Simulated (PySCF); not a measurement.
# VH₁₂O₆ (+2): ligand-field states

What do calculations give for the ligand-field states of VH₁₂O₆ (+2)?

Computed with PySCF 2.14.0 and routines of our own; the level stands in each step. Atoms count from 0.

## 1. The starting structure

19 atoms, charge 2, states of the metal's open shell are computed; geometry from: model geometry, bond lengths from ionic radii.

## 2. Ligand-field states: state-averaged CASSCF

What the job is given:

```
{"job": {"kind": "lf", "basis": {"metal": "x2c-TZVPall", "ligand": "x2c-SVPall"}, "nevpt": true}, "charge": 2, "metal": "V", "open_shell": "d3"}
V      0.000000     0.000000     0.000000
O      0.000000     0.000000     2.150000
H      0.775000     0.000000     2.725000
H     -0.775000     0.000000     2.725000
O      0.000000     0.000000    -2.150000
H      0.775000     0.000000    -2.725000
H     -0.775000     0.000000    -2.725000
O      2.150000     0.000000     0.000000
H      2.725000     0.775000     0.000000
H      2.725000    -0.775000     0.000000
O     -2.150000     0.000000     0.000000
H     -2.725000     0.775000     0.000000
H     -2.725000    -0.775000     0.000000
O      0.000000     2.150000     0.000000
H      0.000000     2.725000     0.775000
H      0.000000     2.725000    -0.775000
O     -0.000000    -2.150000     0.000000
H     -0.000000    -2.725000     0.775000
H     -0.000000    -2.725000    -0.775000
```

Method: state-averaged CASSCF of the metal d shell, SC-NEVPT2 on the averaged canonical orbitals, state-interaction spin-orbit coupling.

Launch:

```
> OMP_NUM_THREADS=1 python lf_run.py task.json out
```

The driver reads the jobs from task.json and runs them one after another.

What it wrote:

```text
basis functions 192, electrons 81, active (3e, 5o)
stage 1: DIIS on the effective Fock matrix, level shift 0.30
cycle   1  E = -1402.8112718880  dE = -1.403e+03  max|g| = 7.649e-01
cycle   2  E = -1403.7440933200  dE = -9.328e-01  max|g| = 4.177e-01
cycle   3  E = -1403.8441444845  dE = -1.001e-01  max|g| = 1.587e-01
cycle   4  E = -1403.8675615873  dE = -2.342e-02  max|g| = 3.299e-02
cycle   5  E = -1403.8701630259  dE = -2.601e-03  max|g| = 1.779e-02
cycle   6  E = -1403.8708920735  dE = -7.290e-04  max|g| = 8.917e-03
cycle   7  E = -1403.8709881120  dE = -9.604e-05  max|g| = 4.495e-03
cycle   8  E = -1403.8710066023  dE = -1.849e-05  max|g| = 2.240e-03
cycle   9  E = -1403.8710099645  dE = -3.362e-06  max|g| = 1.080e-03
cycle  10  E = -1403.8710105707  dE = -6.063e-07  max|g| = 4.985e-04
cycle  11  E = -1403.8710106727  dE = -1.020e-07  max|g| = 2.325e-04
cycle  12  E = -1403.8710106911  dE = -1.842e-08  max|g| = 1.062e-04
cycle  13  E = -1403.8710106950  dE = -3.892e-09  max|g| = 4.779e-05
cycle  14  E = -1403.8710106958  dE = -8.024e-10  max|g| = 2.104e-05
cycle  15  E = -1403.8710106959  dE = -1.455e-10  max|g| = 9.409e-06
converged average energy = -1403.8710106959

 mult deg   label        CASSCF/cm-1   NEVPT2/cm-1
   4   1   4Ag                 0.0           0.0
   4   3   4Tg             10459.3       11921.3
   2   2   2Eg             16131.1       14410.2
   2   3   2Tg             16987.8       15360.5
   4   3   4Tg             17146.5       18641.3
   2   3   2Tg             22638.2       20580.4
   2   1   2Ag             24159.5       23927.4
   2   3   2Tg             27168.8       26968.0
   2   3   2Tg             27762.7       27297.9
   4   3   4Tg             28407.9       28375.4
   2   2   2Eg             29548.8       28431.6
   2   3   2Tg             33203.1       32404.1
   2   3   2Tg             38728.8       37653.4
   2   3   2Tg             38448.6       39304.9
   2   1   2Ag             42757.7       39467.9
   2   3   2Tg             43993.2       41256.5
   2   2   2Eg             45846.8       45187.1
   2   3   2Tg             49399.2       47271.1
   2   2   2Eg             65250.3       59839.8
   2   3   2Tg             68425.2       62617.3

spin-orbit levels / cm-1
      0.00  x4  4Ag 1.00
  11856.97  x2  4Tg 1.00
  11893.96  x4  4Tg 1.00
  11944.36  x4  4Tg 0.99
  11962.59  x2  4Tg 1.00
  14425.49  x4  2Eg 0.99
  15329.82  x4  2Tg 0.99
  15416.74  x2  2Tg 1.00
  18537.76  x2  4Tg 0.99
  18552.04  x4  4Tg 0.99
  18719.55  x4  4Tg 1.00
  18796.74  x2  4Tg 1.00
  20569.59  x4  2Tg 0.99
  20663.64  x2  2Tg 0.99
  23942.47  x2  2Ag 1.00
  26948.62  x2  2Tg 1.00
  26981.80  x4  2Tg 0.99
  27177.73  x2  2Tg 0.99
  27325.98  x4  2Tg 0.96 4Tg 0.04
  28304.26  x4  4Tg 0.55 2Eg 0.44
```

Run time: 26 s. Hardware: 1 thread of Arm Neoverse N1, shared host; peak memory 0.47 GiB.

In short:

| quantity | value |
| --- | --- |
| spin-orbit constant ζ | 170 cm⁻¹ |

Powder susceptibility:

| T (K) | χT (cm³ K/mol) | μ(eff) |
| --- | --- | --- |
| 2 | 1.815 | 3.81 |
| 5 | 1.815 | 3.81 |
| 10 | 1.816 | 3.81 |
| 20 | 1.817 | 3.81 |
| 30 | 1.819 | 3.81 |
| 50 | 1.822 | 3.82 |
| 75 | 1.825 | 3.82 |
| 100 | 1.829 | 3.82 |
| 150 | 1.836 | 3.83 |
| 200 | 1.843 | 3.84 |
| 250 | 1.850 | 3.85 |
| 300 | 1.857 | 3.85 |

## 3. Ligand-field states: state-averaged CASSCF (axial bond length × 0.9)

What the job is given:

```
{"job": {"kind": "lf", "basis": {"metal": "x2c-TZVPall", "ligand": "x2c-SVPall"}, "nevpt": true, "reuse": true}, "charge": 2, "metal": "V", "open_shell": "d3"}
V      0.000000     0.000000     0.000000
O      0.000000     0.000000     1.935000
H      0.775000     0.000000     2.510000
H     -0.775000     0.000000     2.510000
O      0.000000     0.000000    -1.935000
H      0.775000     0.000000    -2.510000
H     -0.775000     0.000000    -2.510000
O      2.150000     0.000000     0.000000
H      2.725000     0.775000     0.000000
H      2.725000    -0.775000     0.000000
O     -2.150000     0.000000     0.000000
H     -2.725000     0.775000     0.000000
H     -2.725000    -0.775000     0.000000
O      0.000000     2.150000     0.000000
H      0.000000     2.725000     0.775000
H      0.000000     2.725000    -0.775000
O     -0.000000    -2.150000     0.000000
H     -0.000000    -2.725000     0.775000
H     -0.000000    -2.725000    -0.775000
```

With the program's defaults for keys left out, this is: state-averaged CASSCF of the metal d shell, SC-NEVPT2 on the averaged canonical orbitals, state-interaction spin-orbit coupling.

What it wrote:

```text
basis functions 192, electrons 81, active (3e, 5o)
start from the orbitals of the previous structure
stage 1: DIIS on the effective Fock matrix, level shift 0.30
cycle   1  E = -1401.3712901988  dE = -1.401e+03  max|g| = 2.463e+00
cycle   2  E = -1403.7294593823  dE = -2.358e+00  max|g| = 3.471e-01
cycle   3  E = -1403.8223101875  dE = -9.285e-02  max|g| = 1.075e-01
cycle   4  E = -1403.8298289919  dE = -7.519e-03  max|g| = 3.135e-02
cycle   5  E = -1403.8313382409  dE = -1.509e-03  max|g| = 1.473e-02
cycle   6  E = -1403.8315907748  dE = -2.525e-04  max|g| = 7.390e-03
cycle   7  E = -1403.8316581843  dE = -6.741e-05  max|g| = 2.930e-03
cycle   8  E = -1403.8316764960  dE = -1.831e-05  max|g| = 1.212e-03
cycle   9  E = -1403.8316813908  dE = -4.895e-06  max|g| = 6.640e-04
cycle  10  E = -1403.8316828235  dE = -1.433e-06  max|g| = 4.264e-04
cycle  11  E = -1403.8316832246  dE = -4.011e-07  max|g| = 2.647e-04
cycle  12  E = -1403.8316833536  dE = -1.290e-07  max|g| = 1.476e-04
cycle  13  E = -1403.8316833907  dE = -3.706e-08  max|g| = 8.007e-05
cycle  14  E = -1403.8316834021  dE = -1.142e-08  max|g| = 3.890e-05
cycle  15  E = -1403.8316834049  dE = -2.728e-09  max|g| = 1.850e-05
cycle  16  E = -1403.8316834055  dE = -6.278e-10  max|g| = 8.722e-06
converged average energy = -1403.8316834055

 mult deg   label        CASSCF/cm-1   NEVPT2/cm-1
   4   1   4Ag                 0.0           0.0
   4   1   4B1g            10572.0       12105.7
   4   1   4B3g            12513.7       13660.9
   2   1   2Ag             15949.6       14167.2
   2   1   2Ag             16218.6       14450.1
   2   1   2B1g            16614.7       14722.1
   2   1   2B2g            16668.2       14804.2
   2   1   2B3g            16876.7       15173.9
   4   1   4B2g            13999.3       15495.9
   4   1   4B3g            19545.8       20358.6
   2   1   2B3g            22672.5       20517.3
   2   1   2B2g            23254.1       21296.6
   2   1   2B1g            23465.5       21390.7
   4   1   4B2g            20525.4       21915.2
   4   1   4B1g            22535.3       24311.3
   2   1   2Ag             25470.4       24983.1
   2   1   2B3g            27351.1       26901.5
   2   1   2B1g            27818.7       27486.1
   2   1   2B1g            28466.3       27767.1
   2   1   2B2g            28867.2       28743.4
   2   1   2Ag             31346.3       30322.7
   2   1   2B3g            31267.8       30664.5
   2   1   2Ag             32636.7       31511.2
   4   1   4B2g            31873.3       32229.5
   2   1   2B2g            32845.0       32486.1
   2   1   2B3g            34139.9       32967.1
   4   1   4B1g            33472.5       33216.9
   4   1   4B3g            32741.8       33635.3
   2   1   2B2g            35163.1       34521.5
   2   1   2B1g            38184.1       37675.0
   2   1   2B3g            40563.3       39010.7
   2   1   2B2g            40307.3       39592.2
   2   1   2Ag             44734.6       41534.9
   2   1   2B2g            46026.7       43150.4
   2   1   2B1g            45939.9       43356.3
   2   1   2B1g            42568.2       43427.7
   2   1   2B2g            43292.3       43544.2
   2   1   2B3g            46097.2       44356.7
   2   1   2B3g            44522.9       44781.1
   2   1   2B1g            48844.3       47918.0
   2   1   2Ag             49963.4       48337.1
   2   1   2Ag             51203.8       49669.6
   2   1   2B2g            52701.7       50629.5
   2   1   2B1g            53433.5       51212.9
   2   1   2B3g            54028.8       52328.1
   2   1   2B1g            68489.1       62770.9
   2   1   2Ag             69593.4       64904.9
   2   1   2Ag             70390.4       66229.2
   2   1   2B2g            74507.8       68916.3
   2   1   2B3g            76124.2       70775.3

spin-orbit levels / cm-1
      0.00  x2  4Ag 1.00
      0.31  x2  4Ag 1.00
  12089.86  x2  4B1g 0.99
  12106.59  x2  4B1g 1.00
  13626.17  x2  4B3g 0.95 2Ag 0.03
  13655.96  x2  4B3g 0.99
  14166.41  x2  2Ag 0.96
  14466.63  x2  2Ag 0.92 4B3g 0.03
  14697.89  x2  2B1g 0.79 2B2g 0.17 2Ag 0.03
  14849.05  x2  2B2g 0.80 2B1g 0.18
  15141.58  x2  2B3g 0.91 4B2g 0.08
  15511.85  x2  4B2g 0.98
  15538.87  x2  4B2g 0.91 2B3g 0.08
  20343.16  x2  4B3g 0.98
  20359.45  x2  4B3g 0.99
  20520.43  x2  2B3g 0.99
  21277.48  x2  2B2g 0.77 2B1g 0.21
  21400.08  x2  2B1g 0.72 2B2g 0.22 4B2g 0.05
  21927.15  x2  4B2g 0.99
  21969.46  x2  4B2g 0.93 2B1g 0.06
  24310.83  x2  4B1g 0.99
  24324.93  x2  4B1g 1.00
  25003.28  x2  2Ag 0.98
  26902.98  x2  2B3g 0.99
  27492.96  x2  2B1g 0.99
  27766.37  x2  2B1g 1.00
  28750.43  x2  2B2g 1.00
  30324.90  x2  2Ag 1.00
  30655.71  x2  2B3g 0.99
  31515.03  x2  2Ag 0.99
```

Run time: 21 s. Hardware: 1 thread of Arm Neoverse N1, shared host; peak memory 0.48 GiB.

Key values:

| quantity | value |
| --- | --- |
| spin-orbit constant ζ | 169 cm⁻¹ |

Powder susceptibility:

| T (K) | χT (cm³ K/mol) | μ(eff) |
| --- | --- | --- |
| 2 | 1.823 | 3.82 |
| 20 | 1.828 | 3.82 |
| 100 | 1.838 | 3.83 |
| 300 | 1.861 | 3.86 |

## 4. Ligand-field states: state-averaged CASSCF (axial bond length × 0.95)

The job, as its differences from that of step 3:

```diff
@@ -2,8 +2,8 @@
 V      0.000000     0.000000     0.000000
-O      0.000000     0.000000     1.935000
-H      0.775000     0.000000     2.510000
-H     -0.775000     0.000000     2.510000
-O      0.000000     0.000000    -1.935000
-H      0.775000     0.000000    -2.510000
-H     -0.775000     0.000000    -2.510000
+O      0.000000     0.000000     2.042500
+H      0.775000     0.000000     2.617500
+H     -0.775000     0.000000     2.617500
+O      0.000000     0.000000    -2.042500
+H      0.775000     0.000000    -2.617500
+H     -0.775000     0.000000    -2.617500
 O      2.150000     0.000000     0.000000
```

With the program's defaults for keys left out, this is: state-averaged CASSCF of the metal d shell, SC-NEVPT2 on the averaged canonical orbitals, state-interaction spin-orbit coupling.

What it wrote:

```text
basis functions 192, electrons 81, active (3e, 5o)
start from the orbitals of the previous structure
stage 1: DIIS on the effective Fock matrix, level shift 0.30
cycle   1  E = -1402.9500020536  dE = -1.403e+03  max|g| = 2.219e+00
cycle   2  E = -1403.8226375418  dE = -8.726e-01  max|g| = 2.250e-01
cycle   3  E = -1403.8541197525  dE = -3.148e-02  max|g| = 5.106e-02
cycle   4  E = -1403.8568068107  dE = -2.687e-03  max|g| = 1.899e-02
cycle   5  E = -1403.8571677128  dE = -3.609e-04  max|g| = 8.945e-03
cycle   6  E = -1403.8572585116  dE = -9.080e-05  max|g| = 3.885e-03
cycle   7  E = -1403.8572794278  dE = -2.092e-05  max|g| = 1.833e-03
cycle   8  E = -1403.8572851526  dE = -5.725e-06  max|g| = 6.900e-04
cycle   9  E = -1403.8572867284  dE = -1.576e-06  max|g| = 3.947e-04
cycle  10  E = -1403.8572871564  dE = -4.280e-07  max|g| = 2.401e-04
cycle  11  E = -1403.8572872701  dE = -1.137e-07  max|g| = 1.386e-04
cycle  12  E = -1403.8572873029  dE = -3.278e-08  max|g| = 7.212e-05
cycle  13  E = -1403.8572873112  dE = -8.257e-09  max|g| = 3.551e-05
cycle  14  E = -1403.8572873133  dE = -2.154e-09  max|g| = 1.638e-05
cycle  15  E = -1403.8572873138  dE = -4.936e-10  max|g| = 7.149e-06
converged average energy = -1403.8572873138

 mult deg   label        CASSCF/cm-1   NEVPT2/cm-1
   4   1   4Ag                 0.0           0.0
   4   1   4B1g            10495.4       11997.1
   4   1   4B3g            11691.7       13132.1
   4   1   4B2g            12321.2       13904.9
   2   1   2Ag             16059.2       14312.9
   2   1   2Ag             16182.8       14448.1
   2   1   2B1g            16917.8       15226.1
   2   1   2B2g            16942.0       15251.0
   2   1   2B3g            16952.2       15296.1
   4   1   4B3g            18230.4       19418.1
   4   1   4B2g            18509.3       19943.4
   2   1   2B3g            22734.8       20627.2
   2   1   2B2g            22926.1       20870.7
   2   1   2B1g            23003.7       20883.1
   4   1   4B1g            19660.0       21380.1
   2   1   2Ag             25027.2       24794.4
   2   1   2B1g            27528.6       27306.1
   2   1   2B3g            27579.3       27317.8
   2   1   2B1g            28130.1       27549.7
   2   1   2B2g            28187.2       28059.6
   2   1   2B3g            29377.0       29037.3
   2   1   2Ag             30359.0       29301.3
   2   1   2B2g            30037.5       29818.5
   2   1   2Ag             30920.8       29878.1
   4   1   4B2g            29971.6       30219.0
   4   1   4B1g            30742.1       30700.3
   4   1   4B3g            30225.5       30700.9
   2   1   2B3g            33755.2       32778.8
   2   1   2B2g            34191.8       33410.5
   2   1   2B1g            35491.2       34934.0
   2   1   2B3g            39500.2       38403.2
   2   1   2B2g            39268.4       38631.8
   2   1   2Ag             43727.5       40541.3
   2   1   2B1g            42344.7       40795.5
   2   1   2B2g            40801.6       41224.5
   2   1   2B1g            40377.3       41328.4
   2   1   2B3g            41368.8       42083.4
   2   1   2B2g            44968.2       42276.7
   2   1   2B3g            44922.8       42519.6
   2   1   2B1g            46159.7       44317.0
   2   1   2Ag             48480.2       47149.3
   2   1   2Ag             47918.8       47237.5
   2   1   2B2g            51042.6       49036.5
   2   1   2B1g            51328.3       49255.0
   2   1   2B3g            51541.1       49690.1
   2   1   2Ag             67503.1       62378.4
   2   1   2Ag             67108.6       62445.3
   2   1   2B1g            68330.7       62549.5
   2   1   2B2g            71211.7       65581.7
   2   1   2B3g            71849.0       66320.7

spin-orbit levels / cm-1
      0.00  x2  4Ag 1.00
      0.19  x2  4Ag 1.00
  11982.14  x2  4B1g 0.99
  11997.94  x2  4B1g 1.00
  13110.71  x2  4B3g 0.98
  13132.75  x2  4B3g 1.00
  13849.70  x2  4B2g 0.90 2Ag 0.07
  13903.27  x2  4B2g 0.99
  14356.84  x2  2Ag 0.91 4B2g 0.06
  14486.61  x2  2Ag 0.93 4B2g 0.04
  15194.55  x2  2B1g 0.65 2B2g 0.34
  15267.03  x2  2B2g 0.42 2B3g 0.36 2B1g 0.21
  15321.48  x2  2B3g 0.64 2B2g 0.23 2B1g 0.13
  19391.04  x2  4B3g 0.94 4B2g 0.05
  19416.01  x2  4B3g 0.99
  19934.70  x2  4B2g 0.96
  19967.94  x2  4B2g 0.93 4B3g 0.05
  20634.24  x2  2B3g 0.95
  20838.72  x2  2B2g 0.72 2B1g 0.24 4B1g 0.03
  20940.06  x2  2B1g 0.74 2B2g 0.22
  21398.07  x2  4B1g 0.98
  21421.78  x2  4B1g 0.95 2B2g 0.04
  24808.94  x2  2Ag 1.00
  27287.91  x2  2B1g 0.56 2B3g 0.43
  27338.01  x2  2B3g 0.55 2B1g 0.44
  27544.56  x2  2B1g 0.97
  28064.84  x2  2B2g 0.99
  29027.80  x2  2B3g 0.98
  29295.42  x2  2Ag 0.98
  29793.45  x2  2B2g 0.87 2Ag 0.10
```

Run time: 21 s. Hardware: 1 thread of Arm Neoverse N1, shared host; peak memory 0.48 GiB.

From this job:

| quantity | value |
| --- | --- |
| spin-orbit constant ζ | 170 cm⁻¹ |

Powder susceptibility:

| T (K) | χT (cm³ K/mol) | μ(eff) |
| --- | --- | --- |
| 2 | 1.820 | 3.81 |
| 20 | 1.823 | 3.82 |
| 100 | 1.834 | 3.83 |
| 300 | 1.859 | 3.86 |

## 5. Ligand-field states: state-averaged CASSCF (axial bond length × 1.05)

The job, as its differences from that of step 4:

```diff
@@ -2,8 +2,8 @@
 V      0.000000     0.000000     0.000000
-O      0.000000     0.000000     2.042500
-H      0.775000     0.000000     2.617500
-H     -0.775000     0.000000     2.617500
-O      0.000000     0.000000    -2.042500
-H      0.775000     0.000000    -2.617500
-H     -0.775000     0.000000    -2.617500
+O      0.000000     0.000000     2.257500
+H      0.775000     0.000000     2.832500
+H     -0.775000     0.000000     2.832500
+O      0.000000     0.000000    -2.257500
+H      0.775000     0.000000    -2.832500
+H     -0.775000     0.000000    -2.832500
 O      2.150000     0.000000     0.000000
```

With the program's defaults for keys left out, this is: state-averaged CASSCF of the metal d shell, SC-NEVPT2 on the averaged canonical orbitals, state-interaction spin-orbit coupling.

What it wrote:

```text
basis functions 192, electrons 81, active (3e, 5o)
start from the orbitals of the previous structure
stage 1: DIIS on the effective Fock matrix, level shift 0.30
cycle   1  E = -1402.3784238945  dE = -1.402e+03  max|g| = 2.497e+00
cycle   2  E = -1403.8026502935  dE = -1.424e+00  max|g| = 2.794e-01
cycle   3  E = -1403.8681970153  dE = -6.555e-02  max|g| = 8.226e-02
cycle   4  E = -1403.8755723490  dE = -7.375e-03  max|g| = 3.619e-02
cycle   5  E = -1403.8768008884  dE = -1.229e-03  max|g| = 1.631e-02
cycle   6  E = -1403.8770980858  dE = -2.972e-04  max|g| = 6.847e-03
cycle   7  E = -1403.8771624569  dE = -6.437e-05  max|g| = 3.307e-03
cycle   8  E = -1403.8771785487  dE = -1.609e-05  max|g| = 1.270e-03
cycle   9  E = -1403.8771826291  dE = -4.080e-06  max|g| = 5.327e-04
cycle  10  E = -1403.8771836387  dE = -1.010e-06  max|g| = 2.972e-04
cycle  11  E = -1403.8771838500  dE = -2.114e-07  max|g| = 1.627e-04
cycle  12  E = -1403.8771838979  dE = -4.790e-08  max|g| = 7.974e-05
cycle  13  E = -1403.8771839078  dE = -9.845e-09  max|g| = 3.740e-05
cycle  14  E = -1403.8771839101  dE = -2.315e-09  max|g| = 1.531e-05
cycle  15  E = -1403.8771839106  dE = -4.563e-10  max|g| = 5.968e-06
converged average energy = -1403.8771839106

 mult deg   label        CASSCF/cm-1   NEVPT2/cm-1
   4   1   4Ag                 0.0           0.0
   4   1   4B2g             8691.9        9906.8
   4   1   4B3g             9146.2       10466.4
   4   1   4B1g            10449.2       11868.8
   2   1   2Ag             16072.0       14347.7
   2   1   2Ag             16177.9       14471.9
   2   1   2B2g            16930.8       15311.6
   2   1   2B1g            16953.7       15322.6
   2   1   2B3g            16992.8       15381.3
   4   1   4B1g            15014.8       16208.0
   4   1   4B2g            16154.4       17710.4
   4   1   4B3g            16168.4       17851.1
   2   1   2B2g            22260.2       20254.6
   2   1   2B1g            22280.3       20330.5
   2   1   2B3g            22414.5       20406.5
   2   1   2Ag             23119.1       22711.2
   2   1   2B2g            25255.0       24736.9
   2   1   2B3g            25708.9       25296.4
   2   1   2B2g            26796.7       26074.6
   4   1   4B1g            26476.8       26346.2
   2   1   2B1g            26747.8       26490.8
   2   1   2B3g            27139.0       26501.0
   4   1   4B3g            27196.1       26720.8
   4   1   4B2g            27205.9       26848.1
   2   1   2B1g            27258.0       26869.2
   2   1   2Ag             28409.5       27130.4
   2   1   2Ag             28933.2       27757.5
   2   1   2B1g            31423.9       30320.1
   2   1   2B2g            32339.1       31566.8
   2   1   2B3g            32576.9       31925.3
   2   1   2B1g            35462.6       34348.1
   2   1   2B3g            35999.9       36466.8
   2   1   2B2g            36478.6       36975.4
   2   1   2B3g            38098.2       37295.5
   2   1   2B2g            38311.9       37463.1
   2   1   2B1g            36835.6       37507.1
   2   1   2Ag             41784.6       38811.9
   2   1   2B1g            42344.4       39004.6
   2   1   2B2g            43162.0       40247.4
   2   1   2B3g            43295.2       40279.8
   2   1   2Ag             43364.6       42687.6
   2   1   2Ag             44094.8       43212.7
   2   1   2B3g            47560.5       45079.9
   2   1   2B1g            47727.6       45447.0
   2   1   2B2g            47844.8       45467.3
   2   1   2Ag             63419.9       57880.5
   2   1   2Ag             64104.3       58019.9
   2   1   2B3g            65881.3       59833.9
   2   1   2B2g            66276.4       60299.5
   2   1   2B1g            68651.4       62811.6

spin-orbit levels / cm-1
      0.00  x2  4Ag 1.00
      0.28  x2  4Ag 1.00
   9894.65  x2  4B2g 0.99
   9909.01  x2  4B2g 1.00
  10463.38  x2  4B3g 0.99
  10473.24  x2  4B3g 0.99
  11856.52  x2  4B1g 0.99
  11871.20  x2  4B1g 1.00
  14356.62  x2  2Ag 0.99
  14482.43  x2  2Ag 0.99
  15281.36  x2  2B2g 0.81 2B3g 0.16
  15298.45  x2  2B1g 0.79 2B3g 0.16 2B2g 0.03
  15406.56  x2  2B3g 0.65 2B1g 0.20 2B2g 0.14
  16209.79  x2  4B1g 0.98
  16226.27  x2  4B1g 0.97
  17686.39  x2  4B2g 0.83 4B3g 0.17
  17723.91  x2  4B2g 0.96 4B3g 0.03
  17869.73  x2  4B3g 0.96 4B2g 0.03
  17894.73  x2  4B3g 0.83 4B2g 0.17
  20265.72  x2  2B2g 0.94 2B1g 0.05
  20333.81  x2  2B1g 0.78 2B3g 0.18 2B2g 0.03
  20441.27  x2  2B3g 0.82 2B1g 0.16
  22727.15  x2  2Ag 1.00
  24738.56  x2  2B2g 1.00
  25295.87  x2  2B3g 0.99
  26015.11  x2  2B2g 0.86 4B1g 0.09 4B3g 0.04
  26275.07  x2  4B1g 0.69 2B3g 0.26 4B2g 0.04
  26369.91  x2  4B1g 0.88 2B2g 0.08
  26489.79  x2  2B1g 0.95
  26546.51  x2  2B3g 0.57 4B1g 0.29 4B2g 0.07
```

Run time: 20 s. Hardware: 1 thread of Arm Neoverse N1, shared host; peak memory 0.48 GiB.

In short:

| quantity | value |
| --- | --- |
| spin-orbit constant ζ | 170 cm⁻¹ |

Powder susceptibility:

| T (K) | χT (cm³ K/mol) | μ(eff) |
| --- | --- | --- |
| 2 | 1.804 | 3.80 |
| 20 | 1.810 | 3.80 |
| 100 | 1.823 | 3.82 |
| 300 | 1.855 | 3.85 |

(Part 1 of 2 ends here.)
